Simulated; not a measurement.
# Ca2As3: one candidate structure, part 2 of 2

Aim: relax Ca2As3 from this start, A-type sesquioxide type (P-3m1, No. 164), and see where it ends.

DFT PBE, scalar-relativistic, plane waves, PAW. Earlier steps stand in the parts before.

### Step 4. Full relaxation

The input, input.yaml:

```yaml
crystal:
  lattice:
    - [4.344254985, 0.0, 0.0]
    - [-2.1721274925, 3.7622351775, 0.0]
    - [0.0, 0.0, 8.3872523944]
  atoms:
    - { symbol: Ca, position: [0.3333333333, 0.6666666667, 0.1757059115] }
    - { symbol: Ca, position: [0.6666666667, 0.3333333333, 0.8242940885] }
    - { symbol: As, position: [0.0, 0.0, 0.0] }
    - { symbol: As, position: [0.3333333333, 0.6666666667, 0.550419946] }
    - { symbol: As, position: [0.6666666667, 0.3333333333, 0.449580054] }
basis:
  ecutwfc: 420
kpoints:
  mp_grid: { grid: [12, 12, 6] }
hamiltonian:
  xc: pbe
scf:
  occupations: { method: gaussian, width: 0.1 }
output:
  forces: true
  stress: true
  eigenvalues: true
  write_density: true
  write_potential: true
  elf: true
  volumetric_format: npy
relax:
  adjacent_minimum: "off"
  f_tol: 0.01
  max_steps: 80
  cell: { stress_tol: 0.05 }
```

Started as:

```console
> dft run input.yaml --threads 1 --pin off --max-ram 2560MiB --backend cpu --events-out ev --progress --plain --runs-dir out
```

The program printed:

```text
Warning: RAYON_NUM_THREADS=1 ignored (pool sized by the plan → 1); use --threads N
Engine: dft, x86_64-unknown-linux-gnu
Pseudopotentials: kind: paw
Pseudopotential: Ca, paw, valence charge 10, recommended cutoff 420 eV (normal), Ca.paw
Pseudopotential: As, paw, valence charge 15, recommended cutoff 420 eV (normal), As.paw
Functional definition: PBE
  parameter kappa = 0.804
  parameter beta = 0.06672455060314922
  exchange = pbe_x(kappa = kappa, mu = beta*pi^2/3)
  correlation = pbe_c(beta = beta)
Crystal: 5 atoms, lattice volume = 137.082 Å³
Basis set: ecut = 420 eV, 2687 PW (Γ), exchange–correlation on 60×60×120 points (8 copies of the dense FFT grid, shifted against one another)
Bands: 39, of which v1, the nominal top of the filled ones, is band 33 counted from 1 (32 counted from 0)
Symmetry: 12 space group operations
Space group: P-3m1 (ITA 164), of the structure as read, at distance tolerance 5.2e-5 Å
k-points: 100 of 864
Non-local potential: Ca, projectors of the file, l = 0: 3, l = 1: 2, l = 2: 2
Non-local potential: As, projectors of the file, l = 0: 2, l = 1: 2, l = 2: 3, l = 3: 1
PAW form: soft (Blöchl's): semilocal exchange-correlation on the pseudo side does not see the compensation charge
PAW one-centre angular grid: Ca, 110 points (default); XC on 64 Gauss nodes
PAW one-centre angular grid: As, 590 points (default); XC on 64 Gauss nodes
Initial density: superposition of atomic densities (neutral atoms: chi_scale 0, normalization atom), corrected by the library's trained network
Initial wavefunctions: pseudopotential atomic-orbital guess
Functional: x = pbe(κ = 0.804, μ = 0.2195149727645171), c = pbe(β = 0.06672455060314922)
SCF iter   1: F=—  HF=-18205.986819 eV  |F-HF|=—  |Δ(HF+E_count)|=         —  Δρ=2.26e-3  dr2=2.02e-2  ethr=1.77e-3  ⟨swp⟩=9.6  Hψ=17949  notcnv=0
preconditioner: auto → LDOS  [metal: Δε(μ)=0.028 eV  Ē_g=7.421 eV  σ=0.100 eV  W_gap=0.15  n_scr=36 (ndim 8)  ℏωp=13.8 eV  f_vac=0.017  D(μ)=2.14/eV (n_scr^D=10)  β→1.0]
SCF iter   2: F=—  HF=-18205.985886 eV  |F-HF|=—  |Δ(HF+E_count)|=   9.33e-4  Δρ=8.24e-4  dr2=2.08e-3  ethr=3.11e-5  ⟨swp⟩=2.0  Hψ=5543  notcnv=0  defer=2
SCF iter   3: F=—  HF=-18205.985575 eV  |F-HF|=—  |Δ(HF+E_count)|=   3.11e-4  Δρ=3.79e-4  dr2=3.04e-4  ethr=3.20e-6  ⟨swp⟩=2.0  Hψ=5798  notcnv=0  defer=2
SCF iter   4: F=—  HF=-18205.985480 eV  |F-HF|=—  |Δ(HF+E_count)|=   9.53e-5  Δρ=6.50e-5  dr2=1.09e-5  ethr=4.67e-7  ⟨swp⟩=2.0  Hψ=6393  notcnv=0  defer=2
SCF iter   5: F=—  HF=-18205.985461 eV  |F-HF|=—  |Δ(HF+E_count)|=   1.84e-5  Δρ=2.09e-5  dr2=6.88e-7  ethr=1.68e-8  ⟨swp⟩=2.0  Hψ=6795  notcnv=0  defer=2
SCF iter   6: F=-18205.985462 eV  HF=-18205.985462 eV  |F-HF|=4.53e-8  |Δ(HF+E_count)|=   2.34e-7  Δρ=7.23e-6  dr2=8.71e-8  ethr=1.54e-10  ⟨swp⟩=13.5  Hψ=28451  notcnv=0
SCF 1 converged in 6 iterations: F = -18205.985462 eV  dr2 = 8.71e-8
  Residual-converged pass: ⟨swp⟩=1.0  Hψ=4301  notcnv=0  max |occ|·‖R‖ = 7.0e-9 eV (tolerance 1.0e-8 eV)  dr2=8.71e-8  dr2_onsite=2.37e-8  max |Δocc| = 2.6e-11
relax step   1: F+E_penalty+E_count = -18205.98546168 eV  Δ(F+E_penalty+E_count) = +0.000e0 eV  max|allowed force component| = 8.987e-2 eV/Å  Δτ_max = 0.0000 Å  P = -0.316 GPa  Ω = 137.082 Å³  (6 SCF iters, dr2 threshold 1.00e-7 eV, accepted)
Crystal: 5 atoms, lattice volume = 136.090 Å³
Initial density: handed on by an earlier stage of this run
Initial wavefunctions: those handed on with the density
iter 1 solved again at ethr=2.87e-5 eV; its pass at ethr=3.10e-3 eV (dr2=1.86e-2 eV) is discarded
SCF iter   1: F=—  HF=-18205.991666 eV  |F-HF|=—  |Δ(HF+E_count)|=         —  Δρ=2.05e-3  dr2=1.97e-2  ethr=2.87e-5  ⟨swp⟩=2.0  Hψ=17351  notcnv=0
preconditioner: auto → LDOS  [metal: Δε(μ)=0.021 eV  Ē_g=7.459 eV  σ=0.100 eV  W_gap=0.12  n_scr=36 (ndim 8)  ℏωp=13.9 eV  f_vac=0.018  D(μ)=2.38/eV (n_scr^D=10)  β→1.0]
SCF iter   2: F=—  HF=-18205.989252 eV  |F-HF|=—  |Δ(HF+E_count)|=   2.41e-3  Δρ=1.30e-3  dr2=2.31e-3  ethr=2.87e-5  ⟨swp⟩=2.0  Hψ=5454  notcnv=0
SCF iter   3: F=—  HF=-18205.988387 eV  |F-HF|=—  |Δ(HF+E_count)|=   8.65e-4  Δρ=4.43e-4  dr2=4.73e-4  ethr=3.56e-6  ⟨swp⟩=2.0  Hψ=5450  notcnv=0
SCF iter   4: F=—  HF=-18205.988271 eV  |F-HF|=—  |Δ(HF+E_count)|=   1.16e-4  Δρ=1.16e-4  dr2=3.84e-5  ethr=7.27e-7  ⟨swp⟩=2.0  Hψ=4540  notcnv=0
SCF iter   5: F=—  HF=-18205.988265 eV  |F-HF|=—  |Δ(HF+E_count)|=   6.24e-6  Δρ=2.23e-5  dr2=8.89e-7  ethr=5.91e-8  ⟨swp⟩=2.0  Hψ=5453  notcnv=0
SCF iter   6: F=-18205.988265 eV  HF=-18205.988265 eV  |F-HF|=3.31e-8  |Δ(HF+E_count)|=   1.71e-7  Δρ=5.06e-6  dr2=3.87e-8  ethr=7.69e-10  ⟨swp⟩=10.7  Hψ=27742  notcnv=0
SCF 2 converged in 6 iterations: F = -18205.988265 eV  dr2 = 3.87e-8
relax step   2: F+E_penalty+E_count = -18205.98826529 eV  Δ(F+E_penalty+E_count) = -2.804e-3 eV  max|allowed force component| = 4.120e-2 eV/Å  Δτ_max = 0.0234 Å  P = +0.045 GPa  Ω = 136.090 Å³  energy of the carried Pulay correction = +8.071e-5 eV  (6 SCF iters, dr2 threshold 5.00e-7 eV, accepted)
Crystal: 5 atoms, lattice volume = 136.153 Å³
iter 1 solved again at ethr=2.48e-6 eV; its pass at ethr=3.10e-3 eV (dr2=1.61e-3 eV) is discarded
SCF iter   1: F=—  HF=-18205.988862 eV  |F-HF|=—  |Δ(HF+E_count)|=         —  Δρ=5.55e-4  dr2=1.70e-3  ethr=2.48e-6  ⟨swp⟩=2.3  Hψ=16810  notcnv=0
preconditioner: auto → LDOS  [metal: Δε(μ)=0.017 eV  Ē_g=7.465 eV  σ=0.100 eV  W_gap=0.09  n_scr=36 (ndim 8)  ℏωp=13.9 eV  f_vac=0.019  D(μ)=2.20/eV (n_scr^D=10)  β→1.0]
SCF iter   2: F=—  HF=-18205.988657 eV  |F-HF|=—  |Δ(HF+E_count)|=   2.05e-4  Δρ=3.25e-4  dr2=1.53e-4  ethr=2.48e-6  ⟨swp⟩=2.0  Hψ=5453  notcnv=0
SCF iter   3: F=—  HF=-18205.988603 eV  |F-HF|=—  |Δ(HF+E_count)|=   5.42e-5  Δρ=1.14e-4  dr2=3.44e-5  ethr=2.35e-7  ⟨swp⟩=2.0  Hψ=5456  notcnv=0
SCF iter   4: F=—  HF=-18205.988580 eV  |F-HF|=—  |Δ(HF+E_count)|=   2.26e-5  Δρ=2.84e-5  dr2=2.63e-6  ethr=5.30e-8  ⟨swp⟩=2.0  Hψ=4500  notcnv=0
SCF iter   5: F=-18205.988580 eV  HF=-18205.988580 eV  |F-HF|=8.07e-8  |Δ(HF+E_count)|=   4.83e-7  Δρ=5.24e-6  dr2=8.55e-8  ethr=1.63e-10  ⟨swp⟩=7.3  Hψ=26845  notcnv=0
SCF 3 converged in 5 iterations: F = -18205.988580 eV  dr2 = 8.55e-8
relax step   3: F+E_penalty+E_count = -18205.98857983 eV  Δ(F+E_penalty+E_count) = -3.145e-4 eV  max|allowed force component| = 3.112e-3 eV/Å  Δτ_max = 0.0052 Å  P = -0.003 GPa  Ω = 136.153 Å³  energy of the carried Pulay correction = +7.553e-5 eV  (5 SCF iters, dr2 threshold 1.06e-7 eV, accepted)
Initial wavefunctions: pseudopotential atomic-orbital guess (no wavefunctions were taken with the density)
iter 1 solved again at ethr=2.19e-7 eV; its pass at ethr=3.10e-3 eV (dr2=1.42e-4 eV) is discarded
SCF iter   1: F=—  HF=-18205.988521 eV  |F-HF|=—  |Δ(HF+E_count)|=         —  Δρ=7.89e-6  dr2=9.56e-8  ethr=2.19e-7  ⟨swp⟩=3.0  Hψ=26995  notcnv=0
eigensolver tolerance schedule: the retry pair's looser diagonalisation over-reported the residual by 1485.89 of it (diagonalisation noise at 0.12 of the residual, at the tolerance the schedule requests for it); recorded, not acted on — ethr = c·dr2/N_el stays at c = 1.0e-1
preconditioner: auto → LDOS  [metal: Δε(μ)=0.023 eV  Ē_g=7.463 eV  σ=0.100 eV  W_gap=0.13  n_scr=36 (ndim 8)  ℏωp=13.9 eV  f_vac=0.019  D(μ)=2.26/eV (n_scr^D=10)  β→1.0]
SCF iter   2: F=—  HF=-18205.988506 eV  |F-HF|=—  |Δ(HF+E_count)|=   1.52e-5  Δρ=3.41e-6  dr2=1.47e-8  ethr=1.47e-10  ⟨swp⟩=2.2  Hψ=7194  notcnv=0
SCF iter   3: F=—  HF=-18205.988506 eV  |F-HF|=—  |Δ(HF+E_count)|=   4.81e-9  Δρ=1.26e-6  dr2=3.58e-9  ethr=2.27e-11  ⟨swp⟩=2.1  Hψ=7075  notcnv=0
SCF iter   4: F=—  HF=-18205.988506 eV  |F-HF|=—  |Δ(HF+E_count)|=  5.31e-10  Δρ=3.72e-7  dr2=3.21e-10  ethr=5.50e-12  ⟨swp⟩=2.0  Hψ=4740  notcnv=0
SCF iter   5: F=-18205.988506 eV  HF=-18205.988506 eV  |F-HF|=3.64e-12  |Δ(HF+E_count)|=  4.73e-11  Δρ=5.86e-8  dr2=7.05e-12  ethr=1.00e-12  ⟨swp⟩=7.8  Hψ=18219  notcnv=0
SCF 4 converged in 5 iterations: F = -18205.988506 eV  dr2 = 7.05e-12
relax step   4: F+E_penalty+E_count = -18205.98850602 eV  Δ(F+E_penalty+E_count) = +7.381e-5 eV  max|allowed force component| = 3.106e-3 eV/Å  Δτ_max = 0.0000 Å  P = -0.003 GPa  Ω = 136.153 Å³  stress off target by 8.31e-3 GPa  SCF on the basis re-selected at this cell (its energy is not comparable with the rows above)  (5 SCF iters)
basis re-selected at this cell: Δ(F+E_penalty+E_count) = +7.381e-5 eV, ΔP = -0.000 GPa vs the last step (what re-selecting the basis moved, of the pressure what is left beyond the Pulay correction that the steps carried, after the strain that the cell walked since its last selection, with what the two solves' SCF thresholds leave and, on support functions, any second-order correction that the steps lacked; it is no measure of the basis error at this ecutwfc). This SCF's stress stands 8.31e-3 GPa from its target on what of the cell is left free (relax.cell.stress_tol is 5.00e-2 GPa) and its largest allowed force component is 3.11e-3 eV/Å (relax.f_tol is 1.00e-2 eV/Å): within both
SCF converged after 5 iterations
Free energy (F): -18205.988506 eV
Harris-Foulkes:  -18205.988506 eV  (|F-HF|=3.64e-12)
Internal energy: -18205.977208 eV  (E = F + TS)
E sigma→0 (E₀):  -18205.982857 eV
Entropy (-TS):   -0.011298 eV (-2.260 meV/atom)
Fermi energy:    7.123160 eV
--- Per-component energies (eV) ---
  E_band       = -1081.632466
  E_kinetic    = 864.841377
  E_local      = -7522.137119  (includes V_loc(G=0)·N_el)
  E_nonlocal   = -1885.347278
  E_hartree    = 3736.459833
  E_xc         = -512.819335
  E_vxc        = -580.907142  (∫ρ·V_xc dr)
  E_paw        = -7220.971827  (= ΣΔE_a)
  E_vpaw       = 568.997926  (= ΣTr[D̂ρ^β])
  E_aug_tail   = 0.000013  (compensation charges beyond the density's cutoff)
  E_ewald      = -5666.002872
  E_smearing   = -0.011298  (= −TS)
  E_closure    = 0.000000  (closes the sum)
  Σ components = -18205.988506   (vs F -18205.988506, Δ=0.00e0)
--- Forces (eV/Å), atoms counted from 1 ---
  atom   1  Ca     0.00000000    -0.00000000     0.00158781
  atom   2  Ca    -0.00000000     0.00000000    -0.00158781
  atom   3  As     0.00000000     0.00000000     0.00000000
  atom   4  As     0.00000000    -0.00000000    -0.00310569
  atom   5  As     0.00000000     0.00000000     0.00310569
  max |Σ_I F_I| component: 9.25e-18 eV/Å
--- Stress (GPa, compression-positive) ---
       -0.000717       0.000000       0.000000
        0.000000      -0.000717      -0.000000
        0.000000      -0.000000      -0.008312
  P = ⅓ Tr σ = -0.0032 GPa (-0.032 kbar)
--- Band table (eV; the first three rows and the last of 100) ---
  k-point 0: bands = ["-33.0578", "-33.0496", "-28.5965", "-28.5965", "-28.5679", "-28.5679", "-28.4577", "-28.4577", "-28.4524", "-28.4524", "-28.4284", "-28.4176", "-26.2661", "-26.2661", "-26.2660", "-26.2396", "-26.2396", "-14.1508", "-14.0706", "-14.0706", "-14.0640", "-14.0586", "-14.0586", "-5.7644", "-1.9499", "-0.2256", "4.2080", "4.4731", "4.4731", "6.1567", "6.8614", "7.0215", "7.0215", "8.5112", "8.5112", "10.5242", "10.5242", "10.6583", "11.2176"]
  k-point 1: bands = ["-33.0578", "-33.0496", "-28.5965", "-28.5965", "-28.5679", "-28.5679", "-28.4577", "-28.4577", "-28.4524", "-28.4524", "-28.4284", "-28.4176", "-26.2661", "-26.2661", "-26.2660", "-26.2396", "-26.2396", "-14.1495", "-14.0705", "-14.0705", "-14.0654", "-14.0586", "-14.0586", "-5.7627", "-1.9637", "-0.2063", "4.2586", "4.4708", "4.4708", "5.7716", "7.0475", "7.0475", "7.2868", "8.4619", "8.4619", "10.6007", "10.6007", "10.7254", "11.0332"]
  k-point 2: bands = ["-33.0578", "-33.0496", "-28.5965", "-28.5965", "-28.5679", "-28.5679", "-28.4577", "-28.4577", "-28.4524", "-28.4524", "-28.4284", "-28.4176", "-26.2661", "-26.2661", "-26.2660", "-26.2396", "-26.2396", "-14.1465", "-14.0704", "-14.0704", "-14.0685", "-14.0587", "-14.0587", "-5.7593", "-1.9906", "-0.1684", "4.4031", "4.4660", "4.4660", "5.2765", "7.1038", "7.1038", "7.8467", "8.3634", "8.3634", "10.6941", "10.7247", "10.7247", "11.0024"]
  k-point 99: bands = ["-33.0509", "-33.0509", "-28.6181", "-28.5776", "-28.5776", "-28.5388", "-28.4699", "-28.4699", "-28.4618", "-28.4550", "-28.4124", "-28.4124", "-26.2659", "-26.2659", "-26.2656", "-26.2392", "-26.2392", "-14.1256", "-14.1223", "-14.1223", "-14.0826", "-14.0674", "-14.0674", "-3.5866", "-3.5866", "-1.4785", "2.3727", "4.5159", "4.5159", "5.9315", "5.9315", "6.5900", "8.4897", "9.0365", "9.0365", "10.8948", "10.8948", "11.7639", "11.8423"]
--- Relaxed structure (3 steps of the walk, 3 accepted, 1 SCFs on fresh bases) ---
  F+E_penalty+E_count = -18205.98850602 eV   max|allowed force component| = 3.106e-3 eV/Å   (the final SCF, on the basis selected at the relaxed cell)
  cell:  # Å, volume = 136.1533 Å³
    - [4.329563207857754, -1.7308424205923046e-33, 0.0]
    - [-2.164781603928877, 3.749511725295261, 3.7473837654517145e-34]
    - [0.0, 8.354143740767527e-34, 8.387049927453234]
  atoms:
    - { symbol: Ca, position: [0.3333333333333334, 0.6666666666666669, 0.17786814999577238] }
    - { symbol: Ca, position: [0.6666666666666667, 0.3333333333333334, 0.8221318500042276] }
    - { symbol: As, position: [-7.466351844786739e-35, 5.460385055914358e-35, -4.136571535953889e-20] }
    - { symbol: As, position: [0.3333333333333334, 0.6666666666666669, 0.549382173501591] }
    - { symbol: As, position: [0.6666666666666667, 0.3333333333333334, 0.45061782649840915] }
```

It took 65 s on 1 thread of Intel Xeon 6975P-C (Granite Rapids), shared host; peak memory 0.71 GiB.

Relaxation path:

```
step  E - E(step 1) (eV/cell)  largest force component (eV/Å)  pressure (GPa)  volume (Å³)
   1                   0.0000                          0.0899           -0.32       137.08
   2                  -0.0028                          0.0412            0.04       136.09
   3                  -0.0031                          0.0031            0.00       136.15
   4                  -0.0030                          0.0031            0.00       136.15
```

Step 1 is the start. Step 4 repeats the geometry before it on a plane-wave basis chosen anew for that cell, so its energy need not be comparable with the rows above.

|  | before | after | change |
| --- | --- | --- | --- |
| a (Å) | 4.344 | 4.330 | -0.3 % |
| b (Å) | 4.344 | 4.330 | -0.3 % |
| c (Å) | 8.387 | 8.387 | 0.0 % |
| volume (Å³/atom) | 27.42 | 27.23 | -0.7 % |
| shortest distance (Å) | 2.647 | 2.633 | -0.5 % |
| space group (0.01 Å) | P-3m1 | P-3m1 | same |

The run keeps the 12 symmetry operations of the start, so it could not have lowered the symmetry.

Density in a lattice plane of the grid's cell (edges 4.33 and 8.39 Å, at 0.333 of the third edge), which holds Ca and As.

Ten even steps from ' ' (0.03 e/Å³) to '@' (29.32 e/Å³):
```
                        
                        
              ..::..    
              ..::..    
                        
                        
                        
                        
                        
              ..--..    
              ==@@==    
              ..--..    
                        
                        
                        
                        
                        
                        
                        
                        
```
Columns run along the first of these edges and rows up along the second, over one cell in 12 and 20 even steps from the bottom left corner. Atoms in the plane (fractional): Ca at (0.67, 0.82), As at (0.67, 0.45).

ELF in the same plane.

Values, 12 rows by 6 columns:
```
0.46 0.72 0.45 0.20 0.72 0.22
0.07 0.39 0.07 0.81 0.77 0.78
0.03 0.12 0.04 0.56 0.83 0.54
0.22 0.42 0.23 0.07 0.07 0.07
0.36 0.48 0.37 0.59 0.74 0.59
0.40 0.42 0.41 0.61 0.32 0.60
0.36 0.26 0.37 0.63 0.29 0.62
0.22 0.06 0.23 0.77 0.82 0.77
0.03 0.03 0.04 0.30 0.57 0.30
0.07 0.09 0.07 0.07 0.06 0.07
0.46 0.46 0.45 0.21 0.08 0.23
0.69 0.74 0.70 0.17 0.03 0.19
```
Columns run along the first of these edges and rows up along the second, over one cell in 6 and 12 even steps from the bottom left corner. Atoms in the plane (fractional): Ca at (0.67, 0.82), As at (0.67, 0.45).

Both are smooth fields of the valence electrons: close to the nuclei they are not physical.

Maxima of ELF outside the ion cores: 0.85 beside As, off the lines to its neighbours, 1.2 Å from As; 0.74 on the As–Ca line, 1.2 Å from As.

### Step 5. Results

This closing draws on all 2 parts. Changes of volume or cell count from the first structure of part 1.

Formation energies count from the elements, computed with the same settings in runs not shown here.

| quantity | value |
| --- | --- |
| cell | a = 4.330 Å, b = 4.330 Å, c = 8.387 Å, α = 90.00°, β = 90.00°, γ = 120.00° |
| space group | P-3m1 (No. 164) |
| volume | 27.23 Å³/atom |
| gap on the mesh | none (metal) |
| formation energy from the elements | -0.771 eV/atom |

**Reading.** The space group stayed P-3m1, and from the first guess the volume went from 23.24 to 27.23 Å³/atom. With -0.77 eV/atom it lies under the elements, which doesn't yet make it stable against other compounds of them.
